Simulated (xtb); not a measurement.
# Si2NH6OF (SMILES N[SiH](F)O[SiH3]) at GFN1-xTB

Aim: the bond dissociation energy of Si2NH6OF at GFN1-xTB, from 3 runs. 

The calculation is run with xtb 6.7.1 later snapshot.

### 1 The structure to begin with

The species is Si2NH6OF (11 atoms), meant as a singlet with charge 0. As SMILES, `N[SiH](F)O[SiH3]`. Geometry: relaxed at GFN2-xTB. This is one conformer, not always the lowest. The run starts from this shape.

Bond lengths: N1–Si2 1.711 Å, Si2–F3 1.605 Å, Si2–O4 1.607 Å, O4–Si5 1.622 Å, N1–H6 1.006 Å, N1–H7 1.006 Å, Si2–H8 1.449 Å, Si5–H9 1.464 Å, Si5–H10 1.460 Å, Si5–H11 1.461 Å. Some angles: N1–Si2–F3 104.2°, N1–Si2–O4 109.7°, F3–Si2–O4 109.3°, Si2–O4–Si5 156.0°, N1–Si2–H8 121.1°, F3–Si2–H8 106.7°, O4–Si2–H8 105.4°, Si2–N1–H6 119.8°, Si2–N1–H7 119.1°, O4–Si5–H9 106.7°.

### 2 A geometry optimisation at GFN1-xTB

The input, .CHRG:

```
0
```

The input, .UHF:

```
0
```

The input, input.xyz:

```xyz
11

N      0.25578     0.92156     1.74660
Si    -0.92651     0.55818     0.56376
F     -1.82912    -0.58121     1.24437
O     -0.21588    -0.03838    -0.74775
Si     0.70646    -1.06958    -1.59495
H      1.04814     1.49100     1.50371
H     -0.03670     1.10195     2.69207
H     -1.83748     1.57535     0.07897
H      2.08728    -0.60213    -1.46383
H      0.54797    -2.42052    -1.06413
H      0.20007    -0.93623    -2.95881
```

Started as:

```console
$ xtb input.xyz --opt --gfn1 > input.out
```

What it wrote:

```text
* xtb version 6.7.1
[...]
[WARNING] Please study the warnings concerning your input carefully
-1- prog_main_parseArguments: The use of '--gfn1' is discouraged, please use '--gfn 1' next time
########################################################################
[...]
          :  # basis functions                  44          :
[...]
          :  # electrons                        32          :
[...]
          :  Hamiltonian                  GFN1-xTB          :
[...]
          :  net charge                          0          :
          :  unpaired electrons                  0          :
[...]
   *** convergence criteria satisfied after 11 iterations ***
[...]
   *** GEOMETRY OPTIMIZATION CONVERGED AFTER 14 ITERATIONS ***
[...]
   *** convergence criteria satisfied after 3 iterations ***
[...]
         ::                     SUMMARY                     ::
         :::::::::::::::::::::::::::::::::::::::::::::::::::::
         :: total energy             -20.285404369795 Eh    ::
         :: gradient norm              0.000430286494 Eh/a0 ::
         :: HOMO-LUMO gap              6.442846459586 eV    ::
         ::.................................................::
         :: SCC energy               -20.419243192496 Eh    ::
         :: -> electrostatic           0.055791263443 Eh    ::
         :: repulsion energy           0.137272682241 Eh    ::
         :: dispersion energy         -0.003433859540 Eh    ::
         :: halogen bond corr.         0.000000000000 Eh    ::
         :: add. restraining           0.000000000000 Eh    ::
         :: total charge               0.000000000000 e     ::
         :::::::::::::::::::::::::::::::::::::::::::::::::::::
[...]
        16        2.0000           -0.4131084             -11.2413 (HOMO)
        17                         -0.1763381              -4.7984 (LUMO)
[...]
     #   Z sym  total        # sym  WBO       # sym  WBO       # sym  WBO
 ---------------------------------------------------------------------------
     1   7      3.234 --     2      1.343     6      0.920     7      0.917
     2  14      4.867 --     1      1.343     3      1.257     4      1.183
                             8      0.944
     3   9      1.313 --     2      1.257
     4   8      2.568 --     5      1.326     2      1.183
     5  14      4.250 --     4      1.326    10      0.944    11      0.944
                             9      0.944
     6   1      0.958 --     1      0.920
     7   1      0.957 --     1      0.917
     8   1      0.995 --     2      0.944
     9   1      0.990 --     5      0.944
    10   1      0.991 --     5      0.944
    11   1      0.990 --     5      0.944
[...]
          | TOTAL ENERGY              -20.285404369795 Eh   |
          | GRADIENT NORM               0.000430286494 Eh/α |
          | HOMO-LUMO GAP               6.442846459586 eV   |
           -------------------------------------------------
[...]
```

Standard error:

```text
normal termination of xtb
```

Run time: 0.12 s. Hardware: 1 thread of Arm Neoverse V2, shared host.

The path in brief:

| step | energy from the first frame kept (eV) |
| --- | --- |
| 0 | 0.0000 |
| 1 | -0.0936 |
| 2 | -0.1599 |
| 3 | -0.1764 |
| 4 | -0.1946 |
| 5 | -0.2067 |
| 6 | -0.2171 |
| 7 | -0.2229 |
| 8 | -0.2253 |
| 9 | -0.2269 |
| 10 | -0.2279 |
| 11 | -0.2284 |
| 12 | -0.2285 |
| 13 | -0.2286 |

After the run. Bond lengths: N1–Si2 1.709 Å, Si2–F3 1.583 Å, Si2–O4 1.663 Å, O4–Si5 1.642 Å, N1–H6 1.006 Å, N1–H7 1.006 Å, Si2–H8 1.433 Å, Si5–H9 1.450 Å, Si5–H10 1.448 Å, Si5–H11 1.449 Å. Some angles: N1–Si2–F3 106.5°, N1–Si2–O4 110.2°, F3–Si2–O4 110.9°, Si2–O4–Si5 179.3°, N1–Si2–H8 116.3°, F3–Si2–H8 106.0°, O4–Si2–H8 106.8°, Si2–N1–H6 125.8°, Si2–N1–H7 124.2°, O4–Si5–H9 107.8°.

### 3 SiNH3F: a geometry optimisation at GFN1-xTB

.CHRG is that of step 2.

The input, .UHF:

```
1
```

The input, struc.xyz:

```xyz
6

N      0.25578000     0.92156000     1.74660000
Si    -0.92651000     0.55818000     0.56376000
F     -1.82912000    -0.58121000     1.24437000
H      1.04814000     1.49100000     1.50371000
H     -0.03670000     1.10195000     2.69207000
H     -1.83748000     1.57535000     0.07897000
```

Started as:

```console
$ xtb struc.xyz --gfn 1 -o | tee out.txt
```

What it wrote:

```text
* xtb version 6.7.1
[...]
          :  # basis functions                  24          :
[...]
          :  # electrons                        19          :
[...]
          :  Hamiltonian                  GFN1-xTB          :
[...]
          :  net charge                          0          :
          :  unpaired electrons                  1          :
[...]
   *** convergence criteria satisfied after 9 iterations ***
[...]
   *** GEOMETRY OPTIMIZATION CONVERGED AFTER 16 ITERATIONS ***
[...]
   *** convergence criteria satisfied after 3 iterations ***
[...]
         ::                     SUMMARY                     ::
         :::::::::::::::::::::::::::::::::::::::::::::::::::::
         :: total energy             -11.858326286532 Eh    ::
         :: gradient norm              0.000710260295 Eh/a0 ::
         :: HOMO-LUMO gap              4.310635839403 eV    ::
         ::.................................................::
         :: SCC energy               -11.929573925895 Eh    ::
         :: -> electrostatic           0.030278745312 Eh    ::
         :: repulsion energy           0.072504852002 Eh    ::
         :: dispersion energy         -0.001257212640 Eh    ::
         :: halogen bond corr.         0.000000000000 Eh    ::
         :: add. restraining           0.000000000000 Eh    ::
         :: total charge               0.000000000000 e     ::
         :::::::::::::::::::::::::::::::::::::::::::::::::::::
[...]
        10        1.0000           -0.3164189              -8.6102 (HOMO)
        11                         -0.1580059              -4.2996 (LUMO)
[...]
     #   Z sym  total        # sym  WBO       # sym  WBO       # sym  WBO
 ---------------------------------------------------------------------------
     1   7      3.233 --     2      1.355     4      0.925     5      0.911
     2  14      3.659 --     1      1.355     3      1.262     6      0.963
     3   9      1.300 --     2      1.262
     4   1      0.969 --     1      0.925
     5   1      0.961 --     1      0.911
     6   1      1.009 --     2      0.963
 ---------------------------------------------------------------------------
[...]
          | TOTAL ENERGY              -11.858326286532 Eh   |
          | GRADIENT NORM               0.000710260295 Eh/α |
          | HOMO-LUMO GAP               4.310635839403 eV   |
           -------------------------------------------------
[...]
```

Standard error:

```text
normal termination of xtb
```

It also wrote xtbopt.xyz:

```text
6
 energy: -11.858326286532 gnorm: 0.000710260295 xtb: 6.7.1
N            0.12764631681055        1.11582202855253        1.72558103580569
Si          -0.88843079568780        0.41795801847250        0.50730185461994
F           -1.94736261729465       -0.42750132961277        1.36423816675925
H            0.94297378359726        1.68116150751834        1.55810343134867
H            0.15656377175353        0.76237199872017        2.66965355069548
H           -1.71728045917889        1.51701777634922        0.00460196077096
```

Wall time 0.05 s (1 thread of Arm Neoverse V2, shared host).

The path in brief:

| step | energy from the first frame kept (eV) |
| --- | --- |
| 0 | 0.0000 |
| 1 | -0.1232 |
| 2 | -0.1518 |
| 3 | -0.1719 |
| 4 | -0.1855 |
| 5 | -0.1962 |
| 6 | -0.2010 |
| 7 | -0.2049 |
| 8 | -0.2074 |
| 9 | -0.2101 |
| 10 | -0.2114 |
| 11 | -0.2135 |
| 12 | -0.2151 |
| 13 | -0.2165 |
| 14 | -0.2167 |
| 15 | -0.2167 |

After the run. Bond lengths: N1–Si2 1.733 Å, Si2–F3 1.603 Å, N1–H4 1.006 Å, N1–H5 1.008 Å, Si2–H6 1.465 Å. Angles: N1–Si2–F3 102.9°, N1–Si2–H6 105.7°, F3–Si2–H6 101.8°, Si2–N1–H4 125.8°, Si2–N1–H5 122.3°, H4–N1–H5 109.2°.

### 4 SiH3O: a structure relaxation at GFN1-xTB

The input, input.xyz:

```xyz
5
start
O     -0.21588000    -0.03838000    -0.74775000
Si     0.70646000    -1.06958000    -1.59495000
H      2.08728000    -0.60213000    -1.46383000
H      0.54797000    -2.42052000    -1.06413000
H      0.20007000    -0.93623000    -2.95881000
```

Started as:

```console
$ xtb input.xyz --uhf 1 --gfn 1 -o -P 1 > xtb.out 2> xtb.err
```

What it wrote:

```text
* xtb version 6.7.1
[...]
          :  # basis functions                  20          :
[...]
          :  # electrons                        13          :
[...]
          :  Hamiltonian                  GFN1-xTB          :
[...]
          :  net charge                          0          :
          :  unpaired electrons                  1          :
[...]
   *** convergence criteria satisfied after 14 iterations ***
[...]
   *** GEOMETRY OPTIMIZATION CONVERGED AFTER 7 ITERATIONS ***
[...]
   *** convergence criteria satisfied after 3 iterations ***
[...]
         ::                     SUMMARY                     ::
         :::::::::::::::::::::::::::::::::::::::::::::::::::::
         :: total energy              -8.166723232724 Eh    ::
         :: gradient norm              0.000433852598 Eh/a0 ::
         :: HOMO-LUMO gap              8.611690979744 eV    ::
         ::.................................................::
         :: SCC energy                -8.227678497189 Eh    ::
         :: -> electrostatic           0.043841403545 Eh    ::
         :: repulsion energy           0.061760503194 Eh    ::
         :: dispersion energy         -0.000805238729 Eh    ::
         :: halogen bond corr.         0.000000000000 Eh    ::
         :: add. restraining           0.000000000000 Eh    ::
         :: total charge               0.000000000000 e     ::
         :::::::::::::::::::::::::::::::::::::::::::::::::::::
[...]
         7        1.4092           -0.4687915             -12.7565 (HOMO)
         8                         -0.1523177              -4.1448 (LUMO)
[...]
     #   Z sym  total        # sym  WBO       # sym  WBO       # sym  WBO
 ---------------------------------------------------------------------------
     1   8      2.218 --     2      2.138
     2  14      4.350 --     1      2.138     4      0.759     3      0.734
                             5      0.718
     3   1      0.785 --     2      0.734
     4   1      0.796 --     2      0.759
     5   1      0.774 --     2      0.718
 ---------------------------------------------------------------------------
[...]
          | TOTAL ENERGY               -8.166723232724 Eh   |
          | GRADIENT NORM               0.000433852598 Eh/α |
          | HOMO-LUMO GAP               8.611690979744 eV   |
           -------------------------------------------------
[...]
```

Standard error:

```text
normal termination of xtb
```

It also wrote xtbopt.xyz:

```text
5
 energy: -8.166723232724 gnorm: 0.000433852598 xtb: 6.7.1
O           -0.22415732015175       -0.04453918850893       -0.70603701960984
Si           0.63851803141996       -0.99670111289196       -1.52222523431549
H            2.06248224787069       -0.63641957110813       -1.53617808391646
H            0.55566328322326       -2.39991395039354       -1.11127392307228
H            0.29339375763785       -0.98926617709744       -2.95375573908592
```

Wall time 0.025 s (1 thread of Arm Neoverse V2, shared host).

The path in brief:

| step | energy from the first frame kept (eV) |
| --- | --- |
| 0 | 0.0000 |
| 1 | -0.1781 |
| 2 | -0.2425 |
| 3 | -0.2557 |
| 4 | -0.2564 |
| 5 | -0.2566 |
| 6 | -0.2567 |

After the run. Bond lengths: O1–Si2 1.522 Å, Si2–H3 1.469 Å, Si2–H4 1.464 Å, Si2–H5 1.473 Å. Angles: O1–Si2–H3 113.6°, O1–Si2–H4 114.6°, O1–Si2–H5 112.7°, H3–Si2–H4 107.0°, H3–Si2–H5 102.5°, H4–Si2–H5 105.3°.

### 5 Summary of results

Level: GFN1-xTB.

| quantity | value |
| --- | --- |
| run 1, GFN1-xTB: total energy at the end | -20.28540 Eh |
| run 1, GFN1-xTB: dipole moment | 2.66 D |
| run 1, GFN1-xTB: HOMO energy | -11.24 eV |
| run 1, GFN1-xTB: LUMO energy | -4.80 eV |
| run 1, GFN1-xTB: HOMO–LUMO gap | 6.44 eV |
| run 1, GFN1-xTB: dispersion energy | -9.02 kJ/mol |
| SiNH3F: total energy at the end | -11.85833 Eh |
| SiNH3F: dipole moment | 2.52 D |
| SiNH3F: HOMO energy (partly filled) | -8.61 eV |
| SiNH3F: LUMO energy | -4.30 eV |
| SiNH3F: dispersion energy | -3.30 kJ/mol |
| SiH3O: total energy at the end | -8.16672 Eh |
| SiH3O: dipole moment | 5.37 D |
| SiH3O: HOMO energy (partly filled) | -12.76 eV |
| SiH3O: LUMO energy | -4.14 eV |
| SiH3O: dispersion energy | -2.11 kJ/mol |
| dissociation energy into FH3NSi and H3OSi (relaxed fragments, no zero-point term) | 7.085 eV |

The method runs without spin polarisation, so open shells lack the exchange term that lowers high spin: such energies come out too high. The dissociation energy into FH3NSi and H3OSi (relaxed fragments, no zero-point term) is 7.08 eV (163 kcal/mol). The optimisation (run 1, GFN1-xTB) took 14 steps and changed the energy by -0.229 eV. The optimisation (SiNH3F) took 16 steps and changed the energy by -0.217 eV. Mulliken charges (SiNH3F) run from -0.47 on N1 to +0.35 on Si2. The optimisation (SiH3O) took 7 steps and changed the energy by -0.257 eV.
